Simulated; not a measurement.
# SrCaSO: optical response

Aim: for SrCaSO, compute the optical spectrum, estimate band transport and compute the clamped-ion elastic constants.

Method: DFT PBE, scalar-relativistic, plane waves, PAW.

2 further runs of the same task are left out: 2 set aside as unsound or not needed.

## 1. Starting point

The structure is tetragonal, space group P4/mmm (No. 123). Conventional cell: a = 4.015 Å, b = 4.015 Å, c = 5.370 Å, α = 90.00°, β = 90.00°, γ = 90.00°. Sr (site symmetry 4/mmm) has 2 O at 2.69 Å and 4 S at 2.84 Å as nearest neighbours. Around Ca (site symmetry 4/mmm) lie 2 S at 2.69 Å and 4 O at 2.84 Å. S (site symmetry 4/mmm) has 2 Ca at 2.69 Å and 4 Sr at 2.84 Å as nearest neighbours. O (site symmetry 4/mmm) is surrounded by 2 Sr at 2.69 Å and 4 Ca at 2.84 Å.

Structure file:

```
Sr Ca S O
1.0
     4.01471    0.00000    0.00000
     0.00000    4.01471    0.00000
     0.00000    0.00000    5.37019
Sr Ca S O
1 1 1 1
Direct
  0.00000 0.00000 0.00000
  0.50000 0.50000 0.50000
  0.50000 0.50000 0.00000
  0.00000 0.00000 0.50000
```

The cell was made up by rule, so the compound may not exist in this form.

This cell was relaxed beforehand with the same method: volume 21.64 Å³/atom, gap on the mesh 2.20 eV.

It is a trial structure (swap of S by O on half of its sites in SrCaS2), so another structure or a mixture of phases may lie lower.

## 2. Dielectric function

Input file input.yaml:

```yaml
crystal:
  lattice:
    - [4.0147083903, 0.0, 0.0]
    - [0.0, 4.0147083903, 0.0]
    - [0.0, 0.0, 5.3701854833]
  atoms:
    - { symbol: Sr, position: [0.0, 0.0, 0.0] }
    - { symbol: Ca, position: [0.5, 0.5, 0.5] }
    - { symbol: S, position: [0.5, 0.5, 0.0] }
    - { symbol: O, position: [0.0, 0.0, 0.5] }
basis:
  ecutwfc: 420
kpoints:
  mp_grid: { grid: [8, 8, 6] }
hamiltonian:
  xc: pbe
scf:
  occupations: { method: gaussian, width: 0.01 }
  n_extra_bands: 16
output:
  eigenvalues: true
  optics: { e_range: [0, 14], sigma: 0.1, nscf_kmesh: { grid: [12, 12, 8] } }
checkpoint:
  read: start.run
  write: ck
  compress: false
  write_wavefunctions: false
  write_every: 100000
```

Standard output:

```text
Warning: checkpoint.read: basis.xc_grid differs: saved 2, current 1 (points along each axis for each point of the dense box; where the key is left out runs that use forces, runs that use the stress, dielectric runs by a finite field, finite-displacement phonons, runs of phonons.displacement_patterns under a GGA or a meta-GGA, phonons by method: dfpt, dielectric runs by the response, runs on support functions, runs on PAW files under a meta-GGA or a hybrid on one, runs at kind: all_electron or under a hybrid on a GGA, runs under a text's formulas of a gradient, and runs on PAW files that evaluate rPW86 or Becke's exchange or LYP's correlation can take a finer level, which can go by the root key accuracy; a number is taken as typed: the saved number, typed, holds this deck to the state's level, where the deck is accepted there); the SCF iterates at this deck's level from the saved density; a trajectory continued from that state goes on on another energy surface; basis.xc_grid: 2, typed and accepted, keeps it on the saved one
Warning: RAYON_NUM_THREADS=1 ignored (pool sized by the plan → 1); use --threads N
scf.n_extra_bands = 16 over 16 filled bands (N_el = 32.0): the run solves 32 bands
Engine: dft, aarch64-unknown-linux-gnu
Pseudopotentials: kind: paw
Pseudopotential: Sr, paw, valence charge 10, recommended cutoff 420 eV (normal), Sr.paw
Pseudopotential: Ca, paw, valence charge 10, recommended cutoff 420 eV (normal), Ca.paw
Pseudopotential: S, paw, valence charge 6, recommended cutoff 420 eV (normal), S.paw
Pseudopotential: O, paw, valence charge 6, recommended cutoff 420 eV (normal), O.paw
Functional definition: PBE
  parameter kappa = 0.804
  parameter beta = 0.06672455060314922
  exchange = pbe_x(kappa = kappa, mu = beta*pi^2/3)
  correlation = pbe_c(beta = beta)
Crystal: 4 atoms, lattice volume = 86.556 Å³
Basis set: ecut = 420 eV, 1665 PW (Γ)
Bands: 32, of which v1, the nominal top of the filled ones, is band 16 counted from 1 (15 counted from 0)
Symmetry: 16 space group operations
Space group: P4/mmm (ITA 123), of the structure as read, at distance tolerance 4.4e-5 Å
k-points: 60 of 384
Non-local potential: Sr, projectors of the file, l = 0: 3, l = 1: 2, l = 2: 2
Non-local potential: Ca, projectors of the file, l = 0: 3, l = 1: 2, l = 2: 2
Non-local potential: S, projectors of the file, l = 0: 2, l = 1: 2, l = 2: 2
Non-local potential: O, projectors of the file, l = 0: 2, l = 1: 2, l = 2: 1
PAW form: soft (Blöchl's): semilocal exchange-correlation on the pseudo side does not see the compensation charge
PAW one-centre angular grid: Sr, 110 points (default); XC on 64 Gauss nodes
PAW one-centre angular grid: Ca, 110 points (default); XC on 64 Gauss nodes
PAW one-centre angular grid: S, 110 points (default); XC on 64 Gauss nodes
PAW one-centre angular grid: O, 110 points (default); XC on 64 Gauss nodes
Initial density: read from a saved state, or passed on in memory by an earlier SCF of this step, an earlier step, the calling program or the single point that the run made first
Initial wavefunctions: pseudopotential atomic-orbital guess
Functional: x = pbe(κ = 0.804, μ = 0.2195149727645171), c = pbe(β = 0.06672455060314922)
iter 1 solved again at ethr=1.21e-6 eV; its pass at ethr=3.10e-3 eV (dr2=3.88e-4 eV) is discarded
SCF iter   1: F=—  HF=-6836.875487 eV  |F-HF|=—  |Δ(HF+E_count)|=         —  Δρ=7.62e-6  dr2=2.40e-8  ethr=1.21e-6  ⟨swp⟩=4.9  Hψ=16696  notcnv=0
eigensolver tolerance schedule: the retry pair's looser diagonalisation over-reported the residual by 16189.06 of it (diagonalisation noise at an unbounded share of the residual, at the tolerance the schedule requests for it); recorded, not acted on — ethr = c·dr2/N_el stays at c = 1.0e-1
preconditioner: auto → Resta (q_TF=auto, 2.311 Å⁻¹)  ε∞=2.4  [insulator: Δε(μ)=2.203 eV  Ē_g=17.744 eV  σ=0.010 eV  W_gap=1.00  n_scr=18 (ndim 8)  ℏωp=21.1 eV  f_vac=0.000  D(μ)=0.00/eV (n_scr^D=0)  ε∞_Penn≈2.4]
SCF iter   2: F=—  HF=-6836.875486 eV  |F-HF|=—  |Δ(HF+E_count)|=   9.26e-7  Δρ=3.80e-6  dr2=6.08e-9  ethr=7.49e-11  ⟨swp⟩=4.0  Hψ=4174  notcnv=0
SCF iter   3: F=—  HF=-6836.875486 eV  |F-HF|=—  |Δ(HF+E_count)|=   1.17e-8  Δρ=1.12e-6  dr2=4.48e-10  ethr=1.90e-11  ⟨swp⟩=2.0  Hψ=2767  notcnv=0
SCF iter   4: F=—  HF=-6836.875486 eV  |F-HF|=—  |Δ(HF+E_count)|=   1.12e-9  Δρ=3.08e-7  dr2=3.60e-11  ethr=1.40e-12  ⟨swp⟩=2.0  Hψ=2786  notcnv=0
iter 5 did not close the SCF: its close was put off for the readings that it lacked (scf_convergence_deferred on its scf_iter line)
SCF iter   5: F=-6836.875486 eV  HF=-6836.875486 eV  |F-HF|=5.46e-12  |Δ(HF+E_count)|=  9.09e-12  Δρ=8.94e-8  dr2=3.46e-12  ethr=1.00e-12  ⟨swp⟩=1.0  Hψ=1910  notcnv=0
iter 6 did not close the SCF: its close was put off for the readings that it lacked (scf_convergence_deferred on its scf_iter line)
SCF iter   6: F=-6836.875486 eV  HF=-6836.875486 eV  |F-HF|=2.73e-12  |Δ(HF+E_count)|=  3.64e-12  Δρ=1.62e-8  dr2=1.46e-13  ethr=1.00e-12  ⟨swp⟩=1.0  Hψ=1910  notcnv=0
iter 7 did not close the SCF: its close was put off for the readings that it lacked (scf_convergence_deferred on its scf_iter line)
SCF iter   7: F=-6836.875486 eV  HF=-6836.875486 eV  |F-HF|=9.09e-13  |Δ(HF+E_count)|=  9.09e-13  Δρ=3.20e-9  dr2=6.64e-15  ethr=1.00e-12  ⟨swp⟩=1.0  Hψ=1910  notcnv=0
iter 8 did not close the SCF: its close was put off for the readings that it lacked (scf_convergence_deferred on its scf_iter line)
SCF iter   8: F=-6836.875486 eV  HF=-6836.875486 eV  |F-HF|=0.00e0  |Δ(HF+E_count)|=  9.09e-13  Δρ=5.71e-10  dr2=3.24e-16  ethr=1.00e-12  ⟨swp⟩=1.0  Hψ=1910  notcnv=0
SCF iter   9: F=-6836.875486 eV  HF=-6836.875486 eV  |F-HF|=1.82e-12  |Δ(HF+E_count)|=  9.09e-13  Δρ=1.75e-10  dr2=1.54e-17  ethr=1.00e-12  ⟨swp⟩=1.2  Hψ=4214  notcnv=0
the search or the solves at the SCF's close seem to have found levels that the self-consistency loop had missed (the run counts 1). By its estimate they hold under 1e-12 electrons; where the run keeps them, the occupations were computed again with them
SCF 1 converged in 9 iterations: F = -6836.875486 eV  dr2 = 1.54e-17
NSCF: frozen V_eff on 140 k-points
Optics k sum: 0 of 140 k-points
[...]
SCF converged after 9 iterations
Free energy (F): -6836.875486 eV
Harris-Foulkes:  -6836.875486 eV  (|F-HF|=1.82e-12)
Internal energy: -6836.875486 eV  (E = F + TS)
E sigma→0 (E₀):  -6836.875486 eV
Fermi energy:    7.420393 eV
--- Per-component energies (eV) ---
  E_band       = -225.618727
  E_kinetic    = 806.473355
  E_local      = -1775.646665  (includes V_loc(G=0)·N_el)
  E_nonlocal   = 341.749682
  E_hartree    = 532.610603
  E_xc         = -484.558595
  E_vxc        = -518.782734  (∫ρ·V_xc dr)
  E_paw        = -4310.441829  (= ΣΔE_a)
  E_vpaw       = -144.635913  (= ΣTr[D̂ρ^β])
  E_aug_tail   = 0.002342  (compensation charges beyond the density's cutoff)
  E_ewald      = -1947.064379
  E_smearing   = -0.000000  (= −TS)
  E_closure    = -0.000000  (closes the sum)
  Σ components = -6836.875486   (vs F -6836.875486, Δ=0.00e0)
--- Band table (eV; the first three rows and the last of 60) ---
  k-point 0: bands = ["-33.3055", "-26.7168", "-14.3895", "-14.2622", "-14.2622", "-8.8492", "-8.8492", "-8.7303", "-8.4852", "-5.2401", "4.5341", "5.5277", "5.5277", "6.1775", "6.1775", "6.3188", "8.5220", "9.1868", "10.5784", "10.5784", "11.1253", "11.3952", "11.5801", "12.8240", "13.1774", "14.2179", "14.2179", "15.8464", "15.9431", "17.2637", "19.4732", "19.4732"]
  k-point 1: bands = ["-33.3055", "-26.7167", "-14.3950", "-14.2621", "-14.2621", "-9.0238", "-8.8492", "-8.8492", "-8.1554", "-5.1888", "4.3018", "5.5159", "5.5159", "5.9643", "6.1170", "6.1170", "8.6105", "9.4722", "10.8571", "10.8571", "10.9079", "11.6480", "11.9373", "12.7275", "12.8202", "14.0667", "14.0667", "15.7640", "16.7484", "17.5478", "19.0556", "19.0556"]
  k-point 2: bands = ["-33.3054", "-26.7165", "-14.4059", "-14.2617", "-14.2617", "-9.2894", "-8.8493", "-8.8493", "-7.8158", "-5.0829", "3.8646", "5.4255", "5.4927", "5.4927", "6.0053", "6.0053", "8.8378", "9.9211", "10.4503", "11.5820", "11.5820", "11.8366", "12.1409", "12.4825", "13.2868", "13.5332", "13.5332", "15.8503", "17.9607", "18.0808", "18.7047", "18.7047"]
  k-point 59: bands = ["-33.2990", "-26.6861", "-14.3994", "-14.3109", "-14.3109", "-9.3078", "-9.0957", "-9.0957", "-7.6481", "-4.8233", "4.0292", "4.7244", "4.7244", "5.2614", "5.2614", "5.4307", "10.7992", "10.7992", "11.6158", "11.6158", "11.8711", "12.8800", "13.2916", "13.3977", "14.1406", "15.1514", "16.4997", "17.1852", "17.2493", "17.2493", "17.2691", "17.6033"]
```

Wall time 2.7 min (1 thread of an Arm CPU, shared host); peak memory 1.3 GiB.

This is the independent-particle response: no local fields and no excitons. The solved bands cover transitions up to 11.1 eV in what follows. Bands above them add 0.19 to ε₁ at zero energy, put in as a constant. From optics.tsv, light polarised along x:

```
E (eV)     ε₁    ε₂
   0.5   4.85  0.00
   1.0   4.95  0.00
   1.5   5.13  0.00
   2.0   5.45  0.00
   2.5   6.13  0.03
   3.0   7.48  0.77
   3.5   7.22  2.78
   4.0   6.70  3.90
   4.5   5.24  5.11
   5.0   3.89  4.88
   5.5   3.22  4.48
   6.0   3.14  4.34
   6.5   1.78  5.42
   7.0   1.49  4.46
   7.5   1.33  3.84
   8.0   1.28  4.51
   8.5   0.46  3.84
   9.0   0.27  4.48
   9.5  -1.08  3.15
  10.0  -0.25  1.95
  10.5  -0.99  2.31
  11.0  -0.64  1.30
```

## 3. Band transport

Changes to input.yaml since step 2:

```diff
@@ -17,7 +17,6 @@
 scf:
-  occupations: { method: gaussian, width: 0.01 }
-  n_extra_bands: 16
+  occupations: { method: gaussian, width: 0.02 }
 output:
   eigenvalues: true
-  optics: { e_range: [0, 14], sigma: 0.1, nscf_kmesh: { grid: [12, 12, 8] } }
+  states_by_energy: {}
 checkpoint:
```

Standard output:

```text
Warning: checkpoint.read: basis.xc_grid differs: saved 2, current 1 (points along each axis for each point of the dense box; where the key is left out runs that use forces, runs that use the stress, dielectric runs by a finite field, finite-displacement phonons, runs of phonons.displacement_patterns under a GGA or a meta-GGA, phonons by method: dfpt, dielectric runs by the response, runs on support functions, runs on PAW files under a meta-GGA or a hybrid on one, runs at kind: all_electron or under a hybrid on a GGA, runs under a text's formulas of a gradient, and runs on PAW files that evaluate rPW86 or Becke's exchange or LYP's correlation can take a finer level, which can go by the root key accuracy; a number is taken as typed: the saved number, typed, holds this deck to the state's level, where the deck is accepted there); the SCF iterates at this deck's level from the saved density; a trajectory continued from that state goes on on another energy surface; basis.xc_grid: 2, typed and accepted, keeps it on the saved one
Warning: RAYON_NUM_THREADS=1 ignored (pool sized by the plan → 1); use --threads N
[... 11 set-up lines as earlier in the session ...]
Crystal: 4 atoms, lattice volume = 86.556 Å³
Basis set: ecut = 420 eV, 1665 PW (Γ)
Bands: 20, of which v1, the nominal top of the filled ones, is band 16 counted from 1 (15 counted from 0)
[... 2 set-up lines as earlier in the session ...]
k-points: 60 of 384
[... 12 set-up lines as earlier in the session ...]
iter 1 solved again at ethr=7.46e-7 eV; its pass at ethr=3.10e-3 eV (dr2=2.39e-4 eV) is discarded
SCF iter   1: F=—  HF=-6836.875487 eV  |F-HF|=—  |Δ(HF+E_count)|=         —  Δρ=7.11e-6  dr2=2.42e-8  ethr=7.46e-7  ⟨swp⟩=3.7  Hψ=11261  notcnv=0
eigensolver tolerance schedule: the retry pair's looser diagonalisation over-reported the residual by 9866.17 of it (diagonalisation noise at an unbounded share of the residual, at the tolerance the schedule requests for it); recorded, not acted on — ethr = c·dr2/N_el stays at c = 1.0e-1
preconditioner: auto → Resta (q_TF=auto, 2.311 Å⁻¹)  ε∞=3.1  [insulator: Δε(μ)=2.203 eV  Ē_g=14.693 eV  σ=0.020 eV  W_gap=1.00  n_scr=18 (ndim 8)  ℏωp=21.1 eV  f_vac=0.000  D(μ)=0.00/eV (n_scr^D=0)  ε∞_Penn≈3.1]
SCF iter   2: F=—  HF=-6836.875486 eV  |F-HF|=—  |Δ(HF+E_count)|=   1.15e-6  Δρ=4.15e-6  dr2=5.41e-9  ethr=7.57e-11  ⟨swp⟩=6.5  Hψ=5472  notcnv=0
SCF iter   3: F=-6836.875486 eV  HF=-6836.875486 eV  |F-HF|=1.98e-9  |Δ(HF+E_count)|=   1.03e-8  Δρ=2.25e-6  dr2=2.69e-9  ethr=1.69e-11  ⟨swp⟩=1.0  Hψ=3269  notcnv=0
SCF 1 converged in 3 iterations: F = -6836.875486 eV  dr2 = 2.69e-9
NSCF: frozen V_eff on 8 k-points
SCF converged after 3 iterations
Free energy (F): -6836.875486 eV
Harris-Foulkes:  -6836.875486 eV  (|F-HF|=1.98e-9)
Internal energy: -6836.875486 eV  (E = F + TS)
E sigma→0 (E₀):  -6836.875486 eV
Fermi energy:    7.420375 eV
--- Per-component energies (eV) ---
  E_band       = -225.618899
  E_kinetic    = 806.473642
  E_local      = -1775.647548  (includes V_loc(G=0)·N_el)
  E_nonlocal   = 341.749831
  E_hartree    = 532.611202
  E_xc         = -484.558650
  E_vxc        = -518.782802  (∫ρ·V_xc dr)
  E_paw        = -4310.441927  (= ΣΔE_a)
  E_vpaw       = -144.635998  (= ΣTr[D̂ρ^β])
  E_aug_tail   = 0.002342  (compensation charges beyond the density's cutoff)
  E_ewald      = -1947.064379
  E_smearing   = -0.000000  (= −TS)
  E_closure    = 0.000000  (closes the sum)
  Σ components = -6836.875486   (vs F -6836.875486, Δ=0.00e0)
--- Band table (eV; the first three rows and the last of 60) ---
  k-point 0: bands = ["-33.3055", "-26.7168", "-14.3895", "-14.2622", "-14.2622", "-8.8492", "-8.8492", "-8.7303", "-8.4852", "-5.2402", "4.5341", "5.5277", "5.5277", "6.1774", "6.1774", "6.3188", "8.5220", "9.1868", "10.5784", "10.5784"]
  k-point 1: bands = ["-33.3055", "-26.7167", "-14.3949", "-14.2621", "-14.2621", "-9.0239", "-8.8492", "-8.8492", "-8.1554", "-5.1888", "4.3018", "5.5159", "5.5159", "5.9642", "6.1169", "6.1169", "8.6105", "9.4722", "10.8571", "10.8571"]
  k-point 2: bands = ["-33.3054", "-26.7165", "-14.4058", "-14.2617", "-14.2617", "-9.2894", "-8.8493", "-8.8493", "-7.8158", "-5.0829", "3.8646", "5.4255", "5.4927", "5.4927", "6.0052", "6.0052", "8.8378", "9.9211", "10.4503", "11.5820"]
  k-point 59: bands = ["-33.2989", "-26.6861", "-14.3994", "-14.3109", "-14.3109", "-9.3078", "-9.0957", "-9.0957", "-7.6482", "-4.8234", "4.0292", "4.7243", "4.7243", "5.2613", "5.2613", "5.4307", "10.7992", "10.7992", "11.6158", "11.6158"]
```

Run time: 3.1 min. Hardware: 1 thread of an Arm CPU, shared host; peak memory 0.74 GiB.

From states_by_energy.tsv, Boltzmann transport with a constant relaxation time and rigid bands; the chemical potential follows from the electron count.

At 600 K, against doping (cm⁻³); masses are sorted principal values:

```
doping  S xx, yy, zz (μV/K)  conductivity masses (m0)
n 1e18     -514, -514, -539          0.34, 0.34, 1.60
n 1e19     -319, -319, -345          0.35, 0.35, 1.59
n 1e20     -147, -147, -191          0.36, 0.36, 1.51
n 1e21        -64, -64, -87          0.47, 0.47, 0.84
p 1e18        750, 750, 726          0.62, 5.04, 5.04
p 1e19        552, 552, 528          0.62, 5.04, 5.04
p 1e20        360, 360, 336          0.64, 5.11, 5.11
p 1e21        196, 196, 173          0.74, 5.48, 5.48
```

(Part 1 of 2 ends here.)
